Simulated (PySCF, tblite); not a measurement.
**C₅H₁₅GeP: geometry, infrared bands and NMR shifts**

Aim: predict the infrared bands and NMR shifts of C₅H₁₅GeP (`CC(C)(C)[CH2][GeH2][PH2]`).

Programs: tblite 0.8.0 and PySCF 2.14.0, with density-fitted response routines of our own. Each step states its level of theory. These are calculated values for one molecule in the gas phase, unless marked as measured. Atoms count from 0, in the outputs and in this text.

**1. Starting geometry**

22 atoms, charge 0, multiplicity 1; geometry from: force field or distance geometry start.

Bonds of the start (Å): C0–C1 1.52, C1–C2 1.54, C1–C3 1.49, C1–C4 1.51, C4–Ge5 1.94, Ge5–P6 2.29, C0–H7 1.10, C0–H8 1.09, C0–H9 1.13, C2–H10 1.11, C2–H11 1.10, C2–H12 1.13, C3–H13 1.13, C3–H14 1.11, C3–H15 1.10, C4–H16 1.12, C4–H17 1.11, Ge5–H18 1.54, Ge5–H19 1.54, P6–H20 1.45, P6–H21 1.43.

**2. Geometry optimisation with GFN2-xTB**

The job: settings as JSON, then the geometry in Å.

```
{"job": {"kind": "relax", "xc": "GFN2-xTB", "basis": "xTB"}, "charge": 0, "multiplicity": 1}
C     -1.126400     1.017400    -0.890700
C     -0.927100     0.010200     0.228200
C     -1.609400     0.494100     1.516600
C     -1.529900    -1.304700    -0.115800
C      0.535100    -0.026800     0.593900
Ge     1.692300    -0.534800    -0.884200
P      3.790000     0.180100    -0.311800
H     -0.272500     1.703300    -0.986100
H     -1.358100     0.547300    -1.845700
H     -2.013700     1.622400    -0.553700
H     -1.729300    -0.402700     2.157200
H     -2.548600     1.022600     1.293300
H     -0.912800     1.212100     2.033200
H     -2.365200    -1.507100     0.616600
H     -2.008100    -1.345000    -1.121500
H     -0.867600    -2.180700    -0.044500
H      0.709300    -0.666900     1.497000
H      0.861600     0.981400     0.913700
H      1.646100    -2.069400    -0.989000
H      1.267300     0.116600    -2.211200
H      3.907600     1.625300    -0.276400
H      4.849100    -0.475400    -1.005300
```

On the command line:

```console
> OMP_NUM_THREADS=1 python probes_run.py task.json out
```

This one command runs all jobs of the session in turn.

Standard output:

```text
step      E/eV     max force
  0    -618.91480    2.637
  1    -619.23457    1.913
  2    -619.50684    1.656
  3    -619.79385    1.873
  4    -619.99943    1.333
  5    -620.08336    0.676
  6    -620.12204    0.357
  7    -620.14134    0.377
  8    -620.16584    0.381
  9    -620.18220    0.369
 10    -620.20280    0.263
 11    -620.22229    0.321
 12    -620.24124    0.404
 13    -620.25638    0.381
 14    -620.26737    0.247
 15    -620.27654    0.188
 16    -620.28418    0.185
 17    -620.28943    0.187
 18    -620.29352    0.142
 19    -620.29757    0.149
 20    -620.30230    0.201
 21    -620.30832    0.279
 22    -620.31541    0.301
 23    -620.32248    0.248
 24    -620.32878    0.175
 25    -620.33500    0.237
 26    -620.34325    0.298
 27    -620.35475    0.299
 28    -620.36676    0.265
 29    -620.37606    0.197
 30    -620.38239    0.163
 31    -620.38637    0.167
 32    -620.39020    0.169
 33    -620.39249    0.271
 34    -620.39867    0.199
 35    -620.40443    0.148
 36    -620.41055    0.174
 37    -620.41432    0.197
 38    -620.41832    0.195
 39    -620.42246    0.140
 40    -620.42437    0.087
 41    -620.42555    0.093
 42    -620.42684    0.112
 43    -620.42878    0.142
 44    -620.43136    0.139
 45    -620.43408    0.133
 46    -620.43638    0.105
 47    -620.43850    0.110
 48    -620.44047    0.115
 49    -620.44298    0.130
 50    -620.44582    0.145
 51    -620.45018    0.146
 52    -620.45671    0.221
 53    -620.46483    0.239
 54    -620.47222    0.297
 55    -620.47776    0.268
 56    -620.48789    0.296
 57    -620.49514    0.196
 58    -620.50530    0.286
 59    -620.51534    0.258
 60    -620.52323    0.328
 61    -620.53013    0.156
 62    -620.53439    0.181
 63    -620.53767    0.116
 64    -620.53935    0.094
 65    -620.54124    0.075
 66    -620.54339    0.095
 67    -620.54508    0.090
 68    -620.54630    0.094
 69    -620.54725    0.069
 70    -620.54824    0.058
 71    -620.54908    0.061
 72    -620.54976    0.058
 73    -620.55025    0.047
 74    -620.55066    0.049
 75    -620.55108    0.060
 76    -620.55157    0.057
 77    -620.55210    0.061
 78    -620.55261    0.058
 79    -620.55312    0.061
 80    -620.55369    0.062
 81    -620.55438    0.087
 82    -620.55510    0.083
 83    -620.55561    0.042
 84    -620.55585    0.028
 85    -620.55600    0.027
 86    -620.55616    0.035
 87    -620.55639    0.038
 88    -620.55668    0.029
 89    -620.55693    0.032
 90    -620.55714    0.026
 91    -620.55732    0.030
 92    -620.55755    0.033
 93    -620.55782    0.032
 94    -620.55806    0.025
 95    -620.55822    0.026
 96    -620.55835    0.025
 97    -620.55846    0.020
 98    -620.55855    0.022
 99    -620.55862    0.015
100    -620.55867    0.013
101    -620.55872    0.015
102    -620.55880    0.021
103    -620.55887    0.021
104    -620.55894    0.014
105    -620.55898    0.014
106    -620.55901    0.013
107    -620.55904    0.013
108    -620.55908    0.012
109    -620.55912    0.015
110    -620.55916    0.016
111    -620.55919    0.012
112    -620.55921    0.010
113    -620.55923    0.007
```

Relaxation path: (not every step is listed)

```tsv
step	energy from step 0 (eV)	largest force (eV/Å)
0	0.0000	2.6374
1	-0.3198	1.9135
2	-0.5920	1.6562
3	-0.8791	1.8732
4	-1.0846	1.3329
5	-1.1686	0.6761
6	-1.2072	0.3568
7	-1.2265	0.3766
8	-1.2510	0.3809
18	-1.3787	0.1417
28	-1.4520	0.2646
38	-1.5035	0.1949
48	-1.5257	0.1149
58	-1.5905	0.2860
68	-1.6315	0.0936
78	-1.6378	0.0580
88	-1.6419	0.0293
98	-1.6437	0.0219
108	-1.6443	0.0124
109	-1.6443	0.0153
110	-1.6444	0.0157
111	-1.6444	0.0117
112	-1.6444	0.0102
113	-1.6444	0.0075
```

Distances of close pairs at the start and the end, largest changes first:

```tsv
bond	before (Å)	after (Å)	change (Å)
P6–H20	1.450	1.387	-0.063
C4–Ge5	1.945	1.988	+0.043
C3–H13	1.129	1.088	-0.041
C1–C3	1.487	1.527	+0.040
P6–H21	1.426	1.387	-0.039
C0–H9	1.126	1.088	-0.038
C2–H12	1.126	1.088	-0.038
C4–H16	1.121	1.094	-0.027
```

The next job starts from the end point, and lists it.

**3. Vibrational analysis with GFN2-xTB**

The job: settings as JSON, then the geometry in Å.

```
{"job": {"kind": "ir", "xc": "GFN2-xTB", "basis": "xTB"}, "charge": 0, "multiplicity": 1}
C     -1.264426     1.150724    -0.755341
C     -0.932098     0.109058     0.311632
C     -1.632069     0.490926     1.621164
C     -1.425980    -1.262494    -0.142342
C      0.577085     0.075513     0.559469
Ge     1.773893    -0.615022    -0.869811
P      3.946245    -0.220703    -0.203951
H     -0.937727     2.139999    -0.440626
H     -0.768616     0.903900    -1.692290
H     -2.337022     1.184426    -0.933563
H     -1.437373    -0.252431     2.391505
H     -2.708218     0.554898     1.473907
H     -1.277751     1.455679     1.978939
H     -2.510419    -1.270758    -0.227784
H     -1.002232    -1.512277    -1.114194
H     -1.129298    -2.030015     0.570086
H      0.783273    -0.545303     1.436297
H      0.917702     1.082761     0.815482
H      1.597504    -2.107371    -1.047612
H      1.462301    -0.049364    -2.245122
H      3.828554     1.147933    -0.396755
H      4.466260    -0.410693    -1.475304
```

Standard output:

```text
mode    cm-1     km/mol
  1      22.8      0.28
  2      69.4      0.04
  3      82.4      6.17
  4      94.7      6.24
  5     163.9      1.51
  6     198.8      0.11
  7     239.5      0.13
  8     253.9      0.63
  9     275.5      2.21
 10     318.4      3.81
 11     350.8     33.80
 12     369.0     14.87
 13     389.1      3.78
 14     411.1      0.63
 15     450.8      1.76
 16     556.1      0.29
 17     602.2    176.81
 18     658.3    188.73
 19     704.7    109.46
 20     737.1     72.85
 21     790.6     37.91
 22     799.3     13.22
 23     850.5    246.13
 24     956.1      0.05
 25     964.9      0.33
 26     966.9      0.81
 27     970.1      1.98
 28    1024.8      4.19
 29    1036.1      2.43
 30    1110.7     11.70
 31    1130.6     13.33
 32    1189.8      8.37
 33    1267.3     52.09
 34    1283.9      4.63
 35    1291.5      5.39
 36    1403.1      6.52
 37    1406.3      6.68
 38    1426.6      1.78
 39    1458.2      0.38
 40    1486.7      0.80
 41    1489.0      0.14
 42    1493.1      1.46
 43    1504.6      4.46
 44    1508.3      2.65
 45    1510.6      3.65
 46    1833.2    307.51
 47    1924.1    468.42
 48    2267.5    103.26
 49    2335.5    147.62
 50    2924.6     44.10
 51    2943.5     38.35
 52    3006.6     24.16
 53    3018.7     35.25
 54    3020.6     25.24
 55    3022.6      0.97
 56    3024.9     39.14
 57    3025.6     46.78
 58    3031.2     57.71
 59    3033.0     50.76
 60    3035.8     85.12
```

Which atoms move in the most intense modes:

```tsv
cm⁻¹	km/mol	atoms
602	176.8	C4 25 %, H19 22 %, H21 12 %, H18 11 %
658	188.7	C4 39 %, H19 26 %
705	109.5	H21 74 %, H19 14 %
850	246.1	H18 51 %, H19 44 %
1833	307.5	H19 82 %, H18 17 %
1924	468.4	H18 82 %, H19 17 %
2268	103.3	H20 53 %, H21 44 %
2336	147.6	H21 53 %, H20 44 %
```

**4. Nuclear shieldings: PBE0/pcSseg-1**

Settings changed since step 3:

```diff
@@ -1,2 +1,2 @@
-{"job": {"kind": "ir", "xc": "GFN2-xTB", "basis": "xTB"}, "charge": 0, "multiplicity": 1}
+{"job": {"kind": "nmr", "xc": "PBE0", "basis": "pcSseg-1"}, "charge": 0, "multiplicity": 1}
 C     -1.264426     1.150724    -0.755341
```

With the program's defaults for keys left out, this is: GIAO PBE0/pcSseg-1 NMR shielding, non-relativistic, gas phase.

Standard output:

```text
coarse grid: 76808 points
cycle   1  E = -2616.9312853019  dE = -2.826e-01  |g| = 9.432e-01  |ddm| = 4.021e+00
cycle   2  E = -2616.8896608563  dE =  4.162e-02  |g| = 9.949e-01  |ddm| = 1.190e+00
cycle   3  E = -2617.0214698569  dE = -1.318e-01  |g| = 1.060e-01  |ddm| = 7.799e-01
cycle   4  E = -2617.0235850760  dE = -2.115e-03  |g| = 4.557e-02  |ddm| = 1.489e-01
cycle   5  E = -2617.0240853133  dE = -5.002e-04  |g| = 5.207e-03  |ddm| = 4.501e-02
cycle   6  E = -2617.0240915761  dE = -6.263e-06  |g| = 1.984e-03  |ddm| = 9.702e-03
final grid: 161584 points
cycle   7  E = -2617.0241722545  dE =  2.423e-07  |g| = 2.463e-03  |ddm| = 6.698e-03
cycle   8  E = -2617.0241714414  dE =  8.131e-07  |g| = 3.309e-03  |ddm| = 6.868e-03
cycle   9  E = -2617.0241737833  dE = -2.342e-06  |g| = 2.156e-04  |ddm| = 3.539e-03
cycle  10  E = -2617.0241737956  dE = -1.228e-08  |g| = 3.445e-05  |ddm| = 2.963e-04
cycle  11  E = -2617.0241737958  dE = -2.588e-10  |g| = 4.662e-06  |ddm| = 3.617e-05
converged SCF energy = -2617.0241737958

GIAO shielding tensors (ppm)
atom      isotropic    diamagn.    paramagn.     s11        s22        s33       span
  0 C      155.378     249.145     -93.767    137.069    143.890    185.174     48.105
  1 C      155.088     243.120     -88.032    151.394    153.184    160.686      9.292
  2 C      150.172     247.576     -97.404    129.382    134.757    186.376     56.994
  3 C      154.191     249.484     -95.293    139.944    141.135    181.493     41.548
  4 C      152.481     252.664    -100.183    128.036    139.469    189.939     61.903
  5 Ge    1511.747    2758.572   -1246.825   1446.032   1492.011   1597.200    151.168
  6 P      629.703     966.017    -336.314    557.147    613.092    718.869    161.723
  7 H       30.906      32.345      -1.439     27.498     28.284     36.937      9.439
  8 H       30.324      32.676      -2.352     24.962     31.099     34.911      9.950
  9 H       30.797      32.046      -1.249     26.951     28.025     37.415     10.463
 10 H       30.654      31.248      -0.594     26.996     28.305     36.659      9.663
 11 H       30.611      31.128      -0.518     26.606     27.728     37.498     10.893
 12 H       30.617      31.218      -0.601     26.940     28.320     36.592      9.653
 13 H       30.721      31.977      -1.255     26.721     28.130     37.314     10.593
 14 H       30.657      32.684      -2.027     25.701     31.276     34.994      9.293
 15 H       30.730      32.384      -1.654     27.034     28.655     36.501      9.467
 16 H       30.481      33.938      -3.457     24.535     32.052     34.857     10.322
 17 H       30.715      34.452      -3.737     24.689     32.515     34.940     10.251
 18 H       27.629      30.913      -3.284     20.340     24.027     38.520     18.180
 19 H       27.037      31.329      -4.292     19.337     24.031     37.744     18.407
 20 H       30.790      29.188       1.602     24.568     28.790     39.011     14.443
 21 H       30.523      28.623       1.900     24.339     27.076     40.155     15.816
```

Run time: 48 s. Hardware: 1 thread of Arm Neoverse V1, shared host; peak memory 0.96 GiB.

Shifts follow as δ = σ(reference) − σ, with reference shieldings (ppm) from runs at the same level and on the same kind of geometry: 1H TMS 31.72, 13C TMS 186.9, 31P H3PO4 318.4, 73Ge GeMe4 1331. The references are single molecules in the gas phase, so shifts against H2O, NH3, PH3, H3PO4 or CFCl3 are not on the usual liquid scales and can be off by tens of ppm. Atoms listed in one row are averaged.

```tsv
atoms	environment	σ (ppm)	δ (ppm)
C4	sp3 CH2 bonded to Ge	152.5	34.4
C0, C2, C3	methyl carbon	153.2	33.7
C1	quaternary sp3 carbon	155.1	31.8
H18, H19	hydrogen on a germanium bonded to C, P	27.33	4.38
H16, H17	hydrogen on an sp3 CH2 bonded to Ge	30.60	1.12
H20, H21	hydrogen on a phosphorus bonded to Ge	30.66	1.06
H7, H8, H9, H10, H11 and 4 more	hydrogen on a methyl carbon	30.67	1.05
Ge5	germanium bonded to C, P, 2 H	1512	-181
P6	phosphorus bonded to Ge, 2 H	629.7	-311.3
```

Charges from the same density, by scheme (e):

```tsv
atoms	Mulliken	IAO	Hirshfeld	ESP fit
C0, C2, C3	-0.14	-0.41	-0.12	-0.59
C1	-0.62	0.07	0.03	0.69
C4	-0.36	-0.48	-0.14	-0.42
Ge5	0.10	0.45	0.28	0.34
P6	-0.07	-0.09	-0.03	-0.35
```

Mayer bond orders: C0–C1 1.00, C1–C2 1.02, C1–C3 1.01, C1–C4 0.99, C4–Ge5 0.94, Ge5–P6 1.05.

**5. Summary of results**

| quantity | value |
| --- | --- |
| strongest single infrared mode (GFN2-xTB) | 1924 cm⁻¹, 468 km/mol |
| zero-point energy (GFN2-xTB) | 112.5 kcal/mol |
| 13C shifts against TMS (PBE0/pcSseg-1, means over atoms taken as alike) | 34.4, 33.7, 31.8 ppm |
| 1H shifts against TMS (PBE0/pcSseg-1, means over atoms taken as alike) | 4.38, 1.12, 1.06, 1.05 ppm |
| 73Ge shifts against GeMe4 (PBE0/pcSseg-1) | -181 ppm |
| 31P shifts against H3PO4 (PBE0/pcSseg-1) | -311.3 ppm |

The optimisation took 113 steps and gained 1.644 eV; among the close pairs (by a distance rule), P6–H20 changed most, from 1.450 to 1.387 Å. No mode is imaginary among the 60: a minimum at this level. The strongest single mode, at 1924 cm⁻¹, moves mainly H18. GFN2-xTB is a fitted tight-binding method: band positions and strengths are rough. Its intensities can rank the bands wrongly. At PBE0/pcSseg-1: The widest tensor belongs to P6: span 162 ppm, with a paramagnetic part of -336 ppm. Spin-orbit coupling is left out, which matters for shieldings and couplings at and beside the heavy atoms.
